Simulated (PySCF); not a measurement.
# OsO3(H2O): forces at shaken geometries

How stiff is OsO3(H2O)? Its atoms are displaced at random by several amounts. The structure is generated, not taken from experiment.

Method: TPSS, Os def2-SVP with ECP60, O def2-SVP, H def2-SVP; scalar-relativistic core potentials, no spin–orbit coupling; program: PySCF 2.14.0.

3 further runs of the same task are left out: 2 for a known fault of the program, 1 set aside as unsound or not needed.

## Step 1: The system as given

7 atoms, charge 0, spin multiplicity 3.

Bond lengths: Os1–O2 1.761 Å, Os1–O3 1.719 Å, Os1–O4 1.761 Å, O5–H6 0.977 Å, O5–H7 0.977 Å. Angles: O2–Os1–O3 117.5°, O2–Os1–O4 111.3°, O3–Os1–O4 117.5°, H6–O5–H7 107.4°.

Coordinates:

```xyz
7

Os   -0.1168   -0.2248    0.2248
O     0.7213    1.1806    0.8759
O    -0.7741   -1.3482    1.3482
O     0.7213   -0.8759   -1.1806
O    -0.8555    1.3212   -1.3212
H    -1.3755    2.0579   -0.9439
H    -1.3755    0.9439   -2.0579
```

Formal oxidation states: Os +6. An earlier session relaxed this geometry at TPSS, Os def2-SVP with ECP60, O def2-SVP, H def2-SVP (triplet, point group Cs).

Its energy there is -392.592029 Eh.

## Step 2: Atoms moved at random, σ = 0.15 Å

The input, run.py (the lines that set the calculation):

```python
mol = gto.M(atom='''
Os    -0.25282    -0.38609     0.19778
O      0.49068     1.20924     0.93278
O     -0.59166    -1.41513     1.46180
O      0.77839    -0.69070    -1.05157
O     -0.78359     1.10307    -1.37940
H     -1.37691     2.16653    -0.98706
H     -1.31879     1.06778    -2.22903''',
    basis={'Os': 'def2-SVP', 'O': 'def2-SVP', 'H': 'def2-SVP'},
    ecp={'Os': 'def2-SVP'},
    charge=0, spin=2)
mf = dft.UKS(mol, xc='TPSS')
mf.grids.atom_grid = (50, 194)
mf = mf.density_fit()  # fitting sets: Os def2-universal-JKFIT, O def2-universal-JKFIT, H def2-universal-JKFIT
mf.conv_tol = 1e-08; mf.max_cycle = 55
mf.kernel(dm0)  # dm0: the density of the relaxed state
```

Run with:

```
$ OMP_NUM_THREADS=2 python run.py
```

The program printed:

```text
init E= -392.216682027325
  HOMO = -0.290789274519  LUMO = -0.287763880563  gap/eV = 0.08233
cycle= 1 E= -392.448142074942  delta_E= -0.231  |g|= 0.374  |ddm|= 1.09
  HOMO = -0.137108874698  LUMO = -0.114962904228  gap/eV = 0.60262
cycle= 2 E= -391.998745178235  delta_E= 0.449  |g|=  1.1  |ddm|= 1.15
  HOMO = -0.173800780944  LUMO = -0.160073610541  gap/eV = 0.37354
cycle= 3 E= -392.454274967109  delta_E= -0.456  |g|= 0.363  |ddm|= 0.956
  HOMO = -0.174098550941  LUMO = -0.165608743326  gap/eV = 0.23102
cycle= 4 E= -392.478955181143  delta_E= -0.0247  |g|= 0.255  |ddm|= 0.435
  HOMO = -0.181124400193  LUMO = -0.166309396386  gap/eV = 0.40314
cycle= 5 E= -392.503314809936  delta_E= -0.0244  |g|= 0.11  |ddm|= 0.265
  HOMO = -0.18311814449  LUMO = -0.16929208441  gap/eV = 0.37623
cycle= 6 E= -392.508180841492  delta_E= -0.00487  |g|= 0.0312  |ddm|= 0.0928
  HOMO = -0.181307667585  LUMO = -0.167552933998  gap/eV = 0.37429
cycle= 7 E= -392.5083201097  delta_E= -0.000139  |g|= 0.0257  |ddm|= 0.0318
  HOMO = -0.18089876363  LUMO = -0.167226604526  gap/eV = 0.37204
cycle= 8 E= -392.508563740398  delta_E= -0.000244  |g|= 0.00729  |ddm|= 0.0217
  HOMO = -0.181631593892  LUMO = -0.167700926573  gap/eV = 0.37907
cycle= 9 E= -392.508585374825  delta_E= -2.16e-05  |g|= 0.00198  |ddm|= 0.00687
  HOMO = -0.18144306053  LUMO = -0.16753065235  gap/eV = 0.37858
cycle= 10 E= -392.508587538051  delta_E= -2.16e-06  |g|= 0.000582  |ddm|= 0.00292
  HOMO = -0.181485416877  LUMO = -0.167551940955  gap/eV = 0.37915
cycle= 11 E= -392.508587832088  delta_E= -2.94e-07  |g|= 0.000187  |ddm|= 0.00153
  HOMO = -0.181479060038  LUMO = -0.167548136629  gap/eV = 0.37908
cycle= 12 E= -392.508587867278  delta_E= -3.52e-08  |g|= 4.98e-05  |ddm|= 0.000513
  HOMO = -0.181481319935  LUMO = -0.167550261497  gap/eV = 0.37908
cycle= 13 E= -392.508587870346  delta_E= -3.07e-09  |g|= 1.7e-05  |ddm|= 0.000168
  HOMO = -0.181479467116  LUMO = -0.167549009181  gap/eV = 0.37907
Extra cycle  E= -392.508587868401  delta_E= 1.94e-09  |g|= 7.34e-05  |ddm|= 7.07e-05
converged SCF energy = -392.508587868401  <S^2> = 2.0071791  2S+1 = 3.0047822
```

It took 6.7 s on 2 threads of Arm Neoverse V2, shared host.

It gives: E = -392.508588 Eh (+2.271 eV from the relaxed state), HOMO -4.94 eV, LUMO -4.56 eV (over both spins), ⟨S²⟩ = 2.007, Mulliken charge on Os1 +0.83 e, largest force component 7.019 eV/Å. 

```
atom      Fx      Fy  Fz (eV/Å)
 Os1   0.024   7.019      3.831
  O2  -1.860  -2.885     -1.097
  O3  -0.953  -2.564      2.152
  O4   3.341  -2.240     -4.341
  O5  -3.957   5.822     -0.053
  H6   2.717  -4.406     -1.143
  H7   0.688  -0.745      0.651
```

## Step 3: Atoms moved at random, σ = 0.03 Å

The input, run.py (the lines that set the calculation):

```python
mol = gto.M(atom='''
Os    -0.15011    -0.28336     0.23770
O      0.73505     1.22174     0.90130
O     -0.76687    -1.34545     1.31151
O      0.72570    -0.90065    -1.21570
O     -0.88534     1.30424    -1.32842
H     -1.35855     2.02797    -0.91287
H     -1.35458     1.03022    -2.04821''',
    basis={'Os': 'def2-SVP', 'O': 'def2-SVP', 'H': 'def2-SVP'},
    ecp={'Os': 'def2-SVP'},
    charge=0, spin=2)
mf = dft.UKS(mol, xc='TPSS')
mf.grids.atom_grid = (50, 194)
mf = mf.density_fit()  # fitting sets: Os def2-universal-JKFIT, O def2-universal-JKFIT, H def2-universal-JKFIT
mf.conv_tol = 1e-08; mf.max_cycle = 55
mf.kernel(dm0)  # dm0: the density of the relaxed state
```

Run with:

```
$ OMP_NUM_THREADS=2 python run.py
```

The program printed:

```text
init E= -392.597529760398
  HOMO = -0.194711859847  LUMO = -0.172965549763  gap/eV = 0.59175
cycle= 1 E= -392.529881972982  delta_E= 0.0676  |g|= 0.302  |ddm|= 0.371
cycle= 2 E= -390.466883497242  delta_E= 2.06  |g|= 2.15  |ddm|=  1.9
  HOMO = -0.169375442986  LUMO = -0.157177869083  gap/eV = 0.33191
cycle= 3 E= -392.450818827583  delta_E= -1.98  |g|= 0.532  |ddm|= 1.81
  HOMO = -0.189512043223  LUMO = -0.176512972188  gap/eV = 0.35372
cycle= 4 E= -392.540581824804  delta_E= -0.0898  |g|= 0.259  |ddm|= 0.514
  HOMO = -0.194019689819  LUMO = -0.179306427363  gap/eV = 0.40037
cycle= 5 E= -392.553702926132  delta_E= -0.0131  |g|= 0.194  |ddm|= 0.266
  HOMO = -0.192904515516  LUMO = -0.175786168785  gap/eV = 0.46581
cycle= 6 E= -392.568634534437  delta_E= -0.0149  |g|= 0.0357  |ddm|= 0.14
  HOMO = -0.191223276225  LUMO = -0.174128539651  gap/eV = 0.46517
cycle= 7 E= -392.569161037723  delta_E= -0.000527  |g|= 0.0114  |ddm|= 0.0289
  HOMO = -0.192065019925  LUMO = -0.174411341925  gap/eV = 0.48038
cycle= 8 E= -392.569209737941  delta_E= -4.87e-05  |g|= 0.00339  |ddm|= 0.0111
  HOMO = -0.192189385885  LUMO = -0.174576155539  gap/eV = 0.47928
cycle= 9 E= -392.569214229501  delta_E= -4.49e-06  |g|= 0.000885  |ddm|= 0.00274
  HOMO = -0.192096273182  LUMO = -0.174481655075  gap/eV = 0.47932
cycle= 10 E= -392.569214782268  delta_E= -5.53e-07  |g|= 0.000417  |ddm|= 0.00184
  HOMO = -0.192137476442  LUMO = -0.174503495389  gap/eV = 0.47985
cycle= 11 E= -392.569214887877  delta_E= -1.06e-07  |g|= 0.000139  |ddm|= 0.000678
  HOMO = -0.192130059324  LUMO = -0.174492040797  gap/eV = 0.47995
cycle= 12 E= -392.569214905168  delta_E= -1.73e-08  |g|= 4.35e-05  |ddm|= 0.000417
  HOMO = -0.192131317559  LUMO = -0.174493898454  gap/eV = 0.47994
cycle= 13 E= -392.56921490641  delta_E= -1.24e-09  |g|= 1.54e-05  |ddm|= 7.51e-05
  HOMO = -0.192131043067  LUMO = -0.17449500178  gap/eV = 0.47990
Extra cycle  E= -392.56921490405  delta_E= 2.36e-09  |g|= 7.82e-05  |ddm|= 7.12e-05
converged SCF energy = -392.56921490405  <S^2> = 2.0125667  2S+1 = 3.0083661
```

It took 6.7 s on 2 threads of Arm Neoverse V2, shared host.

Result: E = -392.569215 Eh (+0.621 eV from the relaxed state), HOMO -5.23 eV, LUMO -4.75 eV (over both spins), ⟨S²⟩ = 2.013, Mulliken charge on Os1 +0.83 e, largest force component 5.585 eV/Å. 

```
atom      Fx      Fy  Fz (eV/Å)
 Os1   4.450   5.585     -4.039
  O2  -1.645  -2.552     -0.930
  O3  -1.883  -3.319      3.355
  O4  -0.969   0.386      1.426
  O5   2.823   0.756      3.572
  H6  -0.369   0.669      0.326
  H7  -2.407  -1.525     -3.710
```

## Step 4: Atoms moved at random, σ = 0.03 Å

The input, run.py (the lines that set the calculation):

```python
mol = gto.M(atom='''
Os    -0.08330    -0.19756     0.23881
O      0.69160     1.17320     0.83307
O     -0.81166    -1.35797     1.29626
O      0.72882    -0.88397    -1.14984
O     -0.89541     1.27663    -1.32443
H     -1.32613     2.03636    -0.94649
H     -1.35862     1.00802    -2.00208''',
    basis={'Os': 'def2-SVP', 'O': 'def2-SVP', 'H': 'def2-SVP'},
    ecp={'Os': 'def2-SVP'},
    charge=0, spin=2)
mf = dft.UKS(mol, xc='TPSS')
mf.grids.atom_grid = (50, 194)
mf = mf.density_fit()  # fitting sets: Os def2-universal-JKFIT, O def2-universal-JKFIT, H def2-universal-JKFIT
mf.conv_tol = 1e-08; mf.max_cycle = 55
mf.kernel(dm0)  # dm0: the density of the relaxed state
```

Run with:

```
$ OMP_NUM_THREADS=2 python run.py
```

The program printed:

```text
init E= -392.670804512267
  HOMO = -0.148629583228  LUMO = -0.140813213399  gap/eV = 0.21269
cycle= 1 E= -392.561789811614  delta_E= 0.109  |g|= 0.138  |ddm|= 0.38
  HOMO = -0.18220240559  LUMO = -0.179356351241  gap/eV = 0.07745
cycle= 2 E= -392.341348770888  delta_E= 0.22  |g|= 0.759  |ddm|= 0.626
  HOMO = -0.170723328554  LUMO = -0.166079184715  gap/eV = 0.12637
cycle= 3 E= -392.568125771479  delta_E= -0.227  |g|= 0.0733  |ddm|= 0.528
  HOMO = -0.174442014562  LUMO = -0.166676108368  gap/eV = 0.21132
cycle= 4 E= -392.568972149835  delta_E= -0.000846  |g|= 0.0559  |ddm|= 0.0837
  HOMO = -0.174127377332  LUMO = -0.166730071307  gap/eV = 0.20129
cycle= 5 E= -392.569752637912  delta_E= -0.00078  |g|= 0.0359  |ddm|= 0.0602
  HOMO = -0.173762298579  LUMO = -0.166346527122  gap/eV = 0.20179
cycle= 6 E= -392.57029935265  delta_E= -0.000547  |g|= 0.00332  |ddm|= 0.0335
  HOMO = -0.173574881899  LUMO = -0.166009396454  gap/eV = 0.20587
cycle= 7 E= -392.570301055306  delta_E= -1.7e-06  |g|= 0.00381  |ddm|= 0.00706
  HOMO = -0.173649244763  LUMO = -0.166129337051  gap/eV = 0.20463
cycle= 8 E= -392.570305433439  delta_E= -4.38e-06  |g|= 0.00225  |ddm|= 0.00568
  HOMO = -0.173656120864  LUMO = -0.16608874043  gap/eV = 0.20592
cycle= 9 E= -392.570308139771  delta_E= -2.71e-06  |g|= 0.000604  |ddm|= 0.00439
  HOMO = -0.173670970774  LUMO = -0.166114089182  gap/eV = 0.20563
cycle= 10 E= -392.570308377221  delta_E= -2.37e-07  |g|= 9.22e-05  |ddm|= 0.00194
  HOMO = -0.173679883836  LUMO = -0.166126795333  gap/eV = 0.20553
cycle= 11 E= -392.570308384863  delta_E= -7.64e-09  |g|= 5.1e-05  |ddm|= 0.000358
  HOMO = -0.173667349705  LUMO = -0.166117364451  gap/eV = 0.20545
Extra cycle  E= -392.570308377127  delta_E= 7.74e-09  |g|= 0.00015  |ddm|= 0.000166
converged SCF energy = -392.570308377127  <S^2> = 2.0115659  2S+1 = 3.0077007
```

Run time: 6.1 s. Hardware: 2 threads of Arm Neoverse V2, shared host.

Result: E = -392.570308 Eh (+0.591 eV from the relaxed state), HOMO -4.73 eV, LUMO -4.52 eV (over both spins), ⟨S²⟩ = 2.012, Mulliken charge on Os1 +0.87 e, largest force component 6.406 eV/Å. 

```
atom      Fx      Fy  Fz (eV/Å)
 Os1  -2.526  -3.300     -0.435
  O2   1.838   3.126      1.257
  O3   0.164   0.173     -0.055
  O4   0.594  -0.323     -0.690
  O5   4.714   2.007      5.824
  H6  -0.500   1.072      0.507
  H7  -4.284  -2.754     -6.406
```

## Step 5: The displacements side by side

| σ (Å) | energy rise (eV) | harmonic estimate −½ F·u (eV) | largest force component (eV/Å) |
| --- | --- | --- | --- |
| 0.15 | 2.271 | 1.823 | 7.02 |
| 0.03 | 0.621 | 0.623 | 5.59 |
| 0.03 | 0.591 | 0.641 | 6.41 |

Every displacement raises the energy. For a harmonic well the rise equals −½ F·u; the two differ by at most 20 % here (a move with σ = 0.15 Å), from anharmonicity, the grid and the small forces left at the relaxed point. These are double-zeta-type bases without diffuse functions. Spin–orbit coupling is left out for this open shell, where it can reorder the states. Open shells may have lower solutions than the one found. 
